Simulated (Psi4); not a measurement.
# C2H6Ga (SMILES C[Ga]C) at UM06-L/6-31G(d) (spherical functions)

Aim: the energy change on altering one bond length of C2H6Ga at UM06-L/6-31G* (spherical functions), from 2 runs. 

The calculation is run with Psi4 1.11.

## (1) Starting point

C2H6Ga has 9 atoms, charge 0, and is taken as a doublet. SMILES: `C[Ga]C`. Geometry: relaxed at PBE0-D4/def2-TZVP.

Bond lengths: C1–Ga2 1.998 Å, Ga2–C3 1.998 Å, C1–H4 1.095 Å, C1–H5 1.095 Å, C1–H6 1.089 Å, C3–H7 1.089 Å, C3–H8 1.095 Å, C3–H9 1.095 Å. Some angles: C1–Ga2–C3 118.1°, Ga2–C1–H4 108.6°, Ga2–C1–H5 108.9°, Ga2–C1–H6 113.3°, Ga2–C3–H7 113.3°, Ga2–C3–H8 108.8°, Ga2–C3–H9 108.7°, H4–C1–H5 107.9°, H4–C1–H6 109.0°, H5–C1–H6 109.1°.

## (2) A single-point energy at UM06-L/6-31G(d) (spherical functions)

Input file c2h6ga.inp:

```
memory 2.2 GB

molecule geom {
  0 2
  C     -1.246620     1.163020     0.175280
  Ga     0.456630     0.385560     0.873010
  C      1.273950    -1.139610    -0.126050
  H     -2.014290     0.382510     0.177460
  H     -1.092470     1.479700    -0.861100
  H     -1.602690     2.011340     0.758180
  H      2.201980    -1.496820     0.318200
  H      1.469380    -0.822030    -1.155250
  H      0.554120    -1.963680    -0.159730
  symmetry c1
  no_reorient
  no_com
}

set globals {
  basis                6-31G*
  reference            uks
  puream               true
  e_convergence        1e-09
  d_convergence        1e-08
  scf_type             pk
  dft_radial_points    99
  dft_spherical_points 590
  maxiter              100
}

e_tot, wfn = energy('m06-l', return_wfn=True)
oeprop(wfn, 'QUADRUPOLE', 'LOWDIN_CHARGES', 'MAYER_INDICES')
```

Started as:

```bash
$ psi4 -i c2h6ga.inp -o c2h6ga.out -n 1
```

c2h6ga.out:

```text
[...]
  Running in c1 symmetry.
[...]
  Nuclear repulsion =  167.444230096275078
[...]
  Multiplicity = 2
[...]
  Nalpha       = 25
  Nbeta        = 24
[...]
    Number of basis functions: 72
[...]
   @UKS iter   1: -2002.20972040193578   -1.70595e+00   4.25549e-02 DIIS/ADIIS
[...]
   @UKS iter  14: -2004.28164717101072    1.36424e-12   3.42071e-09 DIIS
[...]
   @S^2 Observed:                7.515995686E-01
[...]
    Orbital Energies [Eh]
    ---------------------
    Alpha Occupied:
       1A   -371.890809     2A    -45.817832     3A    -40.477075
       4A    -40.474558     5A    -40.473024     6A    -10.030484
       7A    -10.030477     8A     -5.493077     9A     -3.733575
      10A     -3.725153    11A     -3.720907    12A     -0.734872
      13A     -0.731201    14A     -0.729534    15A     -0.727856
      16A     -0.724144    17A     -0.645248    18A     -0.632652
      19A     -0.364493    20A     -0.363405    21A     -0.355041
      22A     -0.353672    23A     -0.352804    24A     -0.241620
      25A     -0.138185
    Alpha Virtual:
[...]
  @UKS Final Energy: -2004.28164717101072
   => Energetics <=
    Nuclear Repulsion Energy =            167.4442300962750778
    One-Electron Energy =               -3123.4253885485836690
    Two-Electron Energy =                1039.7781147855835115
    DFT Exchange-Correlation Energy =     -88.0786035042855389
    Empirical Dispersion Energy =           0.0000000000000000
    VV10 Nonlocal Energy =                  0.0000000000000000
    Total Energy =                      -2004.2816471710107180
[...]
 Multipole Moments:
 ------------------------------------------------------------------------------------
     Multipole            Electronic (a.u.)      Nuclear  (a.u.)        Total (a.u.)
 ------------------------------------------------------------------------------------
 L = 1.  Multiply by 2.5417464519 to convert [e a0] to [Debye]
 Dipole X            :        -26.2571606           26.1453814           -0.1117792
 Dipole Y            :        -22.1738313           22.0792577           -0.0945736
 Dipole Z            :        -50.1699342           49.9576502           -0.2122840
 Magnitude           :                                                    0.2578822
 L = 2.  Multiply by 1.3450342976 to convert [e a0^2] to [Debye ang]
 Quadrupole XX       :       -168.4149297          145.2002546          -23.2146751
 Quadrupole XY       :         83.4188734          -82.6866481            0.7322254
[...]
```

It took 73 s on 1 thread of AMD EPYC 7R43 (Zen 3), shared host; peak memory 1.3 GiB.

## (3) The distorted shape

Input file c2h6ga.py:

```python
import psi4

psi4.set_memory('2200 MB')
psi4.set_num_threads(1)
psi4.set_output_file('run.log', False)

molecule = psi4.geometry("""
0 2
C     -2.360274     1.591679    -0.357829
Ga    -0.657024     0.814219     0.339901
C      0.160296    -0.710951    -0.659159
H     -3.127944     0.811169    -0.355649
H     -2.206124     1.908359    -1.394209
H     -2.716344     2.439999     0.225071
H      2.201980    -1.496820     0.318200
H      0.355726    -0.393371    -1.688359
H     -0.559534    -1.535021    -0.692839
symmetry c1
no_reorient
no_com
""")

options = {'basis': '6-31G*', 'reference': 'uks', 'puream': True, 'e_convergence': 1e-09, 'd_convergence': 1e-08, 'scf_type': 'pk', 'dft_radial_points': 99, 'dft_spherical_points': 590, 'maxiter': 100}
psi4.set_options(options)

result, w = psi4.energy('m06-l', return_wfn=True)
print('E =', round(result, 9))
```

Started as:

```bash
$ python c2h6ga.py
```

run.log:

```text
[...]
  Running in c1 symmetry.
[...]
  Nuclear repulsion =  163.611751618108201
[...]
  Multiplicity = 2
[...]
  Nalpha       = 25
  Nbeta        = 24
[...]
    Number of basis functions: 72
[...]
   @UKS iter   1: -2001.53587264543739   -1.26011e+00   4.31092e-02 DIIS/ADIIS
[...]
   @UKS iter  20: -2004.11605420057822    1.13687e-12   7.59403e-09 DIIS
[...]
   @S^2 Observed:                1.390712338E+00
[...]
    Orbital Energies [Eh]
    ---------------------
    Alpha Occupied:
       1A   -371.901378     2A    -45.828406     3A    -40.487481
       4A    -40.485199     5A    -40.483660     6A    -10.081027
       7A    -10.040537     8A     -5.503677     9A     -3.743812
      10A     -3.736099    11A     -3.731545    12A     -0.745489
      13A     -0.741875    14A     -0.740889    15A     -0.738090
      16A     -0.734725    17A     -0.654542    18A     -0.638552
      19A     -0.382381    20A     -0.371303    21A     -0.367114
      22A     -0.363733    23A     -0.277687    24A     -0.227389
      25A     -0.144928
    Alpha Virtual:
[...]
  @UKS Final Energy: -2004.11605420057822
   => Energetics <=
    Nuclear Repulsion Energy =            163.6117516181082010
    One-Electron Energy =               -3115.2001211406368384
    Two-Electron Energy =                1035.4174310658490867
    DFT Exchange-Correlation Energy =     -87.9451157438989526
    Empirical Dispersion Energy =           0.0000000000000000
    VV10 Nonlocal Energy =                  0.0000000000000000
    Total Energy =                      -2004.1160542005782190
[...]
 Multipole Moments:
 ------------------------------------------------------------------------------------
     Multipole            Electronic (a.u.)      Nuclear  (a.u.)        Total (a.u.)
 ------------------------------------------------------------------------------------
 L = 1.  Multiply by 2.5417464519 to convert [e a0] to [Debye]
 Dipole X            :         74.2782138          -74.8706694           -0.5924556
 Dipole Y            :        -60.8127983           60.9615670            0.1487688
 Dipole Z            :         -1.9777969            1.6010100           -0.3767869
 Magnitude           :                                                    0.7177076
[...]
```

The script printed:

```text
E = -2004.116054201
```

Wall time 1.7 min (1 thread of AMD EPYC 7R43 (Zen 3), shared host); peak memory 1.3 GiB.

## (4) What came out

At UM06-L/6-31G* (spherical functions):

| quantity | value |
| --- | --- |
| first shape: total energy | -2004.28165 Eh |
| first shape: dipole moment | 0.66 D |
| first shape: HOMO energy (highest over α and β) | -3.76 eV |
| first shape: LUMO energy (lowest over α and β) | -2.80 eV |
| first shape: ⟨S²⟩ | 0.752 |
| distorted shape: total energy | -2004.11605 Eh |
| distorted shape: dipole moment | 1.82 D |
| distorted shape: HOMO energy (highest over α and β) | -3.94 eV |
| distorted shape: LUMO energy (lowest over α and β) | -2.97 eV |
| distorted shape: ⟨S²⟩ | 1.391 |
| energy change with the C3–H7 bond stretched from 1.089 to 2.396 Å | 4.506 eV |

What this shows: With the C3–H7 bond stretched from 1.089 to 2.396 Å the energy rises by 4.51 eV (435 kJ/mol). The first shape isn't relaxed at this level, so the change isn't measured from a minimum. ⟨S²⟩ (distorted shape) is 1.39 where a pure doublet has 0.75: the reference is spin-contaminated.
